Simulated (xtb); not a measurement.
# GaICl2 (SMILES [Cl][Ga]([Cl])[I]) at GFN-FF (ALPB benzene, reference state bar1M)

Wanted: a structure relaxation of GaICl2. 

Program for the calculation: xtb 6.7.1.

2 further runs of the same task are left out: 2 set aside as unsound or not needed.

**1. The molecule**

GaICl2 has 4 atoms, charge 0, and is taken as a singlet. As SMILES, `[Cl][Ga]([Cl])[I]`. The shape is that of a PBE0-D4/def2-TZVP optimisation. The run starts from this shape.

Bond lengths: Cl1–Ga2 2.120 Å, Ga2–Cl3 2.120 Å, Ga2–I4 2.450 Å. Angles: Cl1–Ga2–Cl3 118.1°, Cl1–Ga2–I4 121.0°, Cl3–Ga2–I4 121.0°.

**2. A structure relaxation at GFN-FF (ALPB benzene, reference state bar1M)**

File .CHRG:

```
0
```

File .UHF:

```
0
```

File struc.xyz:

```xyz
4

Cl     1.465100     0.324600     1.551500
Ga     0.045900    -0.065400     0.026000
Cl    -0.333200    -2.085900    -0.490900
I     -1.122400     1.766200    -1.106900
```

The run is started by

```
$ xtb struc.xyz --opt tight --alpb benzene bar1M --gfnff > out.txt 2> xtb.err
```

What it wrote:

```text
* xtb version 6.7.1
[...]
      * Solvation model:               ALPB
        Solvent                        benzene
[...]
        Solvent mass                       7.8110E+01 g/mol
[...]
   *** GEOMETRY OPTIMIZATION CONVERGED AFTER 6 ITERATIONS ***
[...]
         ::                     SUMMARY                     ::
         :::::::::::::::::::::::::::::::::::::::::::::::::::::
         :: total energy              -0.164126068569 Eh    ::
         :: total w/o Gsolv           -0.156546557449 Eh    ::
         :: total w/o Gsasa/hb        -0.156795635590 Eh    ::
         :: gradient norm              0.000100107160 Eh/a0 ::
         ::.................................................::
         :: bond energy               -0.164975819463 Eh    ::
         :: angle energy               0.000000993083 Eh    ::
         :: torsion energy             0.000000000000 Eh    ::
         :: repulsion energy           0.016410507327 Eh    ::
         :: electrostat energy        -0.005036626547 Eh    ::
         :: dispersion energy         -0.002945611849 Eh    ::
         :: HB energy                  0.000000000000 Eh    ::
         :: XB energy                  0.000000000000 Eh    ::
         :: bonded atm energy          0.000000000000 Eh    ::
         :: external energy            0.000000000000 Eh    ::
[...]
molecular dipole:
                 x           y           z       tot (Debye)
 q only:       -0.297       0.462      -0.284       1.571
           -------------------------------------------------
          |                Geometry Summary                 |
[...]
          | TOTAL ENERGY               -0.164126068569 Eh   |
          | GRADIENT NORM               0.000100107160 Eh/α |
           -------------------------------------------------
########################################################################
[WARNING] Runtime exception occurred
-1- gfnff_setup: Could not read topology file.
########################################################################
[...]
```

Standard error:

```text
normal termination of xtb
```

It also wrote xtbopt.xyz:

```text
4
 energy: -0.164126068569 gnorm: 0.000100107160 xtb: 6.7.1
Cl           1.49980784373053        0.34415555452496        1.58271573685552
Ga           0.05919056436516       -0.08810798997780        0.04761056764976
Cl          -0.34893671528288       -2.12149285244538       -0.51626433585785
I           -1.15466169281280        1.80494528789822       -1.13436196864742
```

Run time: 0.03 s. Hardware: 1 thread of Intel Xeon Platinum 8488C (Sapphire Rapids), shared host.

Step by step:

| step | energy from the first frame kept (eV) |
| --- | --- |
| 0 | 0.0000 |
| 1 | -0.0092 |
| 2 | -0.0394 |
| 3 | -0.0405 |
| 4 | -0.0406 |
| 5 | -0.0406 |

After the run. Bond lengths: Cl1–Ga2 2.149 Å, Ga2–Cl3 2.149 Å, Ga2–I4 2.541 Å. Angles: Cl1–Ga2–Cl3 120.3°, Cl1–Ga2–I4 120.2°, Cl3–Ga2–I4 119.5°.

**3. What came out**

At GFN-FF (ALPB benzene, reference state bar1M):

| quantity | value |
| --- | --- |
| steric energy (arbitrary zero) | -0.16413 Eh |
| dipole moment (from atomic charges) | 1.57 D |
| dispersion energy | -7.73 kJ/mol |
| solvent term in the energy | -19.9 kJ/mol |

**Reading.** At the final geometry: Bond lengths: Cl1–Ga2 2.149 Å, Ga2–Cl3 2.149 Å, Ga2–I4 2.541 Å. Angles: Cl1–Ga2–Cl3 120.3°, Cl1–Ga2–I4 120.2°, Cl3–Ga2–I4 119.5°. The optimisation took 6 steps and changed the energy by -0.041 eV.
